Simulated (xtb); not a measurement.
# GFN-FF run of doublet BNH3TeF+

Aim: the solvation energy at fixed shape (ALPB, benzaldehyde) of doublet BNH3TeF+ at GFN-FF, from 2 runs. 

Program for the calculation: xtb 6.7.1.

2 further runs of the same task are left out: 1 that didn't finish, 1 set aside as unsound or not needed.

### Step 1. The system as given

BNH3TeF+: 7 atoms, total charge +1, spin state doublet. SMILES of the parent species: `NB(F)[TeH]`. The shape was relaxed beforehand at GFN2-xTB. This is one conformer, not always the lowest.

Bond lengths: N1–B2 1.387 Å, B2–F3 1.342 Å, B2–Te4 2.149 Å, N1–H5 1.003 Å, N1–H6 1.007 Å, Te4–H7 1.647 Å. Angles: N1–B2–F3 116.5°, N1–B2–Te4 125.5°, F3–B2–Te4 118.0°, B2–N1–H5 124.5°, B2–N1–H6 121.9°, B2–Te4–H7 92.6°, H5–N1–H6 113.6°.

### Step 2. A single-point energy at GFN-FF

File start.xyz:

```xyz
7

N      0.28123     0.74828     0.59995
B     -0.17244    -0.54318     0.37786
F     -0.41661    -1.28829     1.46678
Te    -0.51126    -1.43279    -1.54913
H      0.50048     1.40683    -0.12459
H      0.42119     1.11032     1.52875
H     -0.04137    -0.06916    -2.34522
```

Run with:

```bash
$ xtb --json -c 1 -u 1 --sp --gfnff -- start.xyz > start.out
```

Output, cut to the lines that bear on the results:

```text
* xtb version 6.7.1
[...]
         ::                     SUMMARY                     ::
         :::::::::::::::::::::::::::::::::::::::::::::::::::::
         :: total energy               0.676049628193 Eh    ::
         :: gradient norm              0.029826420663 Eh/a0 ::
         ::.................................................::
         :: bond energy               -0.722974082635 Eh    ::
         :: angle energy               0.003186240931 Eh    ::
         :: torsion energy             0.000063830717 Eh    ::
         :: repulsion energy           0.038520503747 Eh    ::
         :: electrostat energy         1.359645855263 Eh    ::
         :: dispersion energy         -0.002391262041 Eh    ::
         :: HB energy                  0.000000000000 Eh    ::
         :: XB energy                  0.000000000000 Eh    ::
         :: bonded atm energy         -0.000001457790 Eh    ::
         :: external energy            0.000000000000 Eh    ::
         :: add. restraining           0.000000000000 Eh    ::
         :: total charge               1.000000000000 e     ::
[...]
molecular dipole:
                 x           y           z       tot (Debye)
 q only:       -0.122      -0.343      -1.706       4.434
           -------------------------------------------------
          | TOTAL ENERGY                0.676049628193 Eh   |
          | GRADIENT NORM               0.029826420663 Eh/α |
           -------------------------------------------------
########################################################################
[WARNING] Runtime exception occurred
-1- gfnff_setup: Could not read topology file.
########################################################################
[...]
```

Standard error:

```text
normal termination of xtb
```

It took 0.021 s on 1 thread of Intel Xeon 6975P-C (Granite Rapids), shared host.

### Step 3. The energy at GFN-FF (ALPB benzaldehyde)

File xtb.inp:

```
$chrg 1
$spin 1
$end
```

start.xyz is that of step 2.

Run with:

```bash
$ xtb start.xyz --json --alpb benzaldehyde --gff --input xtb.inp --sp --parallel 1 > out.txt
```

Output, cut to the lines that bear on the results:

```text
* xtb version 6.7.1
[...]
      * Solvation model:               ALPB
        Solvent                        benzaldehyde
[...]
        Solvent mass                       1.0612E+02 g/mol
[...]
         ::                     SUMMARY                     ::
         :::::::::::::::::::::::::::::::::::::::::::::::::::::
         :: total energy               0.600578818588 Eh    ::
         :: total w/o Gsolv            0.676996822205 Eh    ::
         :: total w/o Gsasa/hb         0.608349810870 Eh    ::
         :: gradient norm              0.032033142418 Eh/a0 ::
         ::.................................................::
         :: bond energy               -0.722974082635 Eh    ::
         :: angle energy               0.003186240931 Eh    ::
         :: torsion energy             0.000063830717 Eh    ::
         :: repulsion energy           0.038520503747 Eh    ::
         :: electrostat energy         1.360593049276 Eh    ::
         :: dispersion energy         -0.002391262041 Eh    ::
         :: HB energy                  0.000000000000 Eh    ::
         :: XB energy                  0.000000000000 Eh    ::
         :: bonded atm energy         -0.000001457790 Eh    ::
         :: external energy            0.000000000000 Eh    ::
[...]
molecular dipole:
                 x           y           z       tot (Debye)
 q only:       -0.026      -0.070      -1.700       4.325
           -------------------------------------------------
          | TOTAL ENERGY                0.600578818588 Eh   |
          | GRADIENT NORM               0.032033142418 Eh/α |
           -------------------------------------------------
########################################################################
[WARNING] Runtime exception occurred
-1- gfnff_setup: Could not read topology file.
########################################################################
[...]
```

Standard error:

```text
normal termination of xtb
```

Wall time 0.021 s (1 thread of Intel Xeon 6975P-C (Granite Rapids), shared host).

### Step 4. What came out

At GFN-FF:

```
                                          quantity          value
         gas phase: steric energy (arbitrary zero)     0.67605 Eh
                      gas phase: dispersion energy   -6.28 kJ/mol
ALPB, benzaldehyde: steric energy (arbitrary zero)     0.60058 Eh
             ALPB, benzaldehyde: dispersion energy   -6.28 kJ/mol
    ALPB, benzaldehyde: solvent term in the energy  -200.6 kJ/mol
  energy change from gas to solvent at fixed shape      -2.054 eV
```

**Reading.** The solvent model (ALPB, benzaldehyde) lowers the energy by 2.05 eV (−198 kJ/mol) at the same shape.
